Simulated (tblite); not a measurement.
# IPEA1-xTB run of C3H10AlO− (SMILES COC[CH2][AlH3-])

Aim: the solvation energy at fixed shape (ALPB, thf) of C3H10AlO− at IPEA1-xTB, from 2 runs. Input form: a Python script.

Program for the calculation: tblite 0.8.0.

5 further runs of the same task are left out: 5 set aside as unsound or not needed.

## Step 1: The molecule

C3H10AlO− has 15 atoms, charge -1, and is taken as a singlet. SMILES: `COC[CH2][AlH3-]`. The shape comes from GFN2-xTB, which is rough for such elements, and wasn't checked as a minimum. This is one conformer, not always the lowest.

Bond lengths: C1–O2 1.391 Å, O2–C3 1.437 Å, C3–C4 1.510 Å, C4–Al5 2.067 Å, C1–H6 1.102 Å, C1–H7 1.102 Å, C1–H8 1.092 Å, C3–H9 1.101 Å, C3–H10 1.102 Å, C4–H11 1.101 Å, C4–H12 1.102 Å, Al5–H13 1.618 Å, Al5–H14 1.617 Å, Al5–H15 1.610 Å. Some angles: C1–O2–C3 112.8°, O2–C3–C4 112.1°, C3–C4–Al5 109.5°, O2–C1–H6 111.6°, O2–C1–H7 111.6°, O2–C1–H8 107.5°, O2–C3–H9 108.3°, O2–C3–H10 108.3°, C4–C3–H9 110.3°, C4–C3–H10 110.3°.

## Step 2: A calculation of the kind “dissociation” at IPEA1-xTB

The input, molecule.sdf:

```

     RDKit          3D

 15 14  0  0  0  0  0  0  0  0999 V2000
   -2.0846    0.7335    1.5144 C   0  0  0  0  0  0  0  0  0  0  0  0
   -1.2919   -0.3156    1.0617 O   0  0  0  0  0  0  0  0  0  0  0  0
   -0.2474    0.1187    0.1755 C   0  0  0  0  0  0  0  0  0  0  0  0
    0.5991   -1.0331   -0.3110 C   0  0  0  0  0  0  0  0  0  0  0  0
    2.0752   -0.3222   -1.5708 Al  0  0  0  0  0  4  0  0  0  0  0  0
   -1.4944    1.4748    2.0767 H   0  0  0  0  0  0  0  0  0  0  0  0
   -2.5775    1.2581    0.6805 H   0  0  0  0  0  0  0  0  0  0  0  0
   -2.8468    0.3101    2.1714 H   0  0  0  0  0  0  0  0  0  0  0  0
   -0.7111    0.6390   -0.6773 H   0  0  0  0  0  0  0  0  0  0  0  0
    0.3767    0.8530    0.7090 H   0  0  0  0  0  0  0  0  0  0  0  0
   -0.0767   -1.7620   -0.7855 H   0  0  0  0  0  0  0  0  0  0  0  0
    0.9927   -1.5519    0.5776 H   0  0  0  0  0  0  0  0  0  0  0  0
    2.9646    0.7430   -0.7395 H   0  0  0  0  0  0  0  0  0  0  0  0
    1.3532    0.4197   -2.8135 H   0  0  0  0  0  0  0  0  0  0  0  0
    2.9689   -1.5650   -2.0692 H   0  0  0  0  0  0  0  0  0  0  0  0
  2  1  1  0
  3  2  1  0
  4  3  1  0
  5  4  1  0
  6  1  1  0
  7  1  1  0
  8  1  1  0
  9  3  1  0
 10  3  1  0
 11  4  1  0
 12  4  1  0
 13  5  1  0
 14  5  1  0
 15  5  1  0
M  CHG  1   5  -1
M  END
$$$$
```

The input, xtb_job.py:

```python
"""IPEA1-xTB bond snapping energies"""
import json
import numpy as np
from tblite.interface import Calculator
from rdkit import Chem

mol = Chem.MolFromMolFile("molecule.sdf", removeHs=False, sanitize=False)
symbols = [a.GetSymbol() for a in mol.GetAtoms()]
numbers = np.array([a.GetAtomicNum() for a in mol.GetAtoms()])
positions = mol.GetConformer().GetPositions() / 0.5291772

def run(atoms, charge, uhf):
    calculator = Calculator("IPEA1-xTB", numbers[atoms], positions[atoms], charge=charge, uhf=uhf)
    calculator.set("verbosity", 0)
    return calculator.singlepoint()

res = run(list(range(len(numbers))), -1, 0)
a, b = [0, 1, 2, 3, 4, 5, 6, 7, 8, 10, 11, 12, 13, 14], [9]  # atoms on either side of the bond
channels = [[-1, 1, 0, 1], [0, 0, -1, 0], [1, 1, -2, 1]]  # charge and unpaired electrons of a, then of b
print(f"whole molecule: E = {res.get('energy'):.8f} Eh")
print("fragment a:", " ".join(symbols[i] for i in a), "  fragment b:", " ".join(symbols[i] for i in b))
de = []
for qa, na, qb, nb in channels:
    ea, eb = run(a, qa, na).get("energy"), run(b, qb, nb).get("energy")
    de.append(float(ea + eb - res.get("energy")))
    print(f"a({qa:+d}, {na}) + b({qb:+d}, {nb}): E(a) = {ea:.6f}, E(b) = {eb:.6f} Eh, snapping energy {de[-1] * 627.5095:.3f} kcal/mol")
out = {k: np.asarray(res.get(k)).tolist() for k in ("energy", "gradient", "charges", "dipole", "orbital-energies", "orbital-occupations")}
out.update(symbols=symbols, positions=(positions * 0.529177210903).tolist(), snap=de)
json.dump(out, open("results.json", "w"))
```

Launch:

```sh
$ python xtb_job.py
```

Output:

```text
whole molecule: E = -19.15222525 Eh
fragment a: C O C C Al H H H H H H H H H   fragment b: H
a(-1, 1) + b(+0, 1): E(a) = -18.483049, E(b) = -0.386674 Eh, snapping energy 177.273 kcal/mol
a(+0, 0) + b(-1, 0): E(a) = -18.178585, E(b) = -0.620929 Eh, snapping energy 221.329 kcal/mol
a(+1, 1) + b(-2, 1): E(a) = -17.683878, E(b) = -0.494504 Eh, snapping energy 611.096 kcal/mol
```

It took 0.6 s on 1 thread of Intel Xeon at 2.50GHz (Skylake/Cascade Lake), shared host.

## Step 3: A calculation of the kind “dissociation” at IPEA1-xTB (ALPB thf)

molecule.sdf is that of step 2.

The input, script.py:

```python
import json
import numpy as np
from tblite.interface import Calculator
from rdkit import Chem

mol = Chem.MolFromMolFile("molecule.sdf", removeHs=False, sanitize=False)
symbols = [a.GetSymbol() for a in mol.GetAtoms()]
numbers = np.array([a.GetAtomicNum() for a in mol.GetAtoms()])
positions = mol.GetConformer().GetPositions() / 0.52917721

def run(atoms, charge, uhf):
    calc = Calculator("IPEA1-xTB", numbers[atoms], positions[atoms], charge=charge, uhf=uhf)
    calc.set("verbosity", 0)
    calc.add("alpb-solvation", "thf")
    return calc.singlepoint()

res = run(list(range(len(numbers))), -1, 0)
a, b = [1, 2, 3, 4, 8, 9, 10, 11, 12, 13, 14], [0, 5, 6, 7]  # atoms on either side of the bond
channels = [[-1, 1, 0, 1], [0, 0, -1, 0], [1, 1, -2, 1]]  # charge and unpaired electrons of a, then of b
print(f"whole molecule: E = {res.get('energy'):.8f} Eh")
print("fragment a:", " ".join(symbols[i] for i in a), "  fragment b:", " ".join(symbols[i] for i in b))
de = []
for qa, na, qb, nb in channels:
    ea, eb = run(a, qa, na).get("energy"), run(b, qb, nb).get("energy")
    de.append(float(ea + eb - res.get("energy")))
    print(f"a({qa:+d}, {na}) + b({qb:+d}, {nb}): E(a) = {ea:.6f}, E(b) = {eb:.6f} Eh, snapping energy {de[-1] * 27.211386:.3f} eV")
out = {k: np.asarray(res.get(k)).tolist() for k in ("energy", "gradient", "charges", "dipole", "orbital-energies", "orbital-occupations")}
out.update(symbols=symbols, positions=(positions * 0.529177210903).tolist(), snap=de)
json.dump(out, open("results.json", "w"))
```

Launch:

```sh
$ python script.py
```

Output:

```text
whole molecule: E = -19.21877481 Eh
fragment a: O C C Al H H H H H H H   fragment b: C H H H
a(-1, 1) + b(+0, 1): E(a) = -14.971106, E(b) = -3.956622 Eh, snapping energy 7.920 eV
a(+0, 0) + b(-1, 0): E(a) = -14.563522, E(b) = -4.245153 Eh, snapping energy 11.159 eV
a(+1, 1) + b(-2, 1): E(a) = -14.101428, E(b) = -4.402052 Eh, snapping energy 19.464 eV
```

Wall time 0.58 s (1 thread of Intel Xeon at 2.50GHz (Skylake/Cascade Lake), shared host).

## Step 4: Results

At IPEA1-xTB:

```
                                        quantity         value
                         gas phase: total energy  -19.15223 Eh
                          gas phase: HOMO energy      -6.97 eV
                          gas phase: LUMO energy      -3.53 eV
                        gas phase: HOMO–LUMO gap       3.44 eV
             gas phase: largest force on an atom    0.946 eV/Å
                         ALPB, thf: total energy  -19.21877 Eh
                          ALPB, thf: HOMO energy     -10.11 eV
                          ALPB, thf: LUMO energy      -6.04 eV
                        ALPB, thf: HOMO–LUMO gap       4.07 eV
             ALPB, thf: largest force on an atom    1.125 eV/Å
energy change from gas to solvent at fixed shape     -1.811 eV
```

**Reading.** The solvent model (ALPB, thf) lowers the energy by 1.81 eV (−175 kJ/mol) at the same shape. The largest force (ALPB, thf) is 1.13 eV/Å: the shape isn't a stationary point for this species at this level. The largest force (gas phase) is 0.95 eV/Å: the shape isn't a stationary point for this species at this level. Mulliken charges (ALPB, thf) run from -0.29 on O2 to +0.06 on C3.
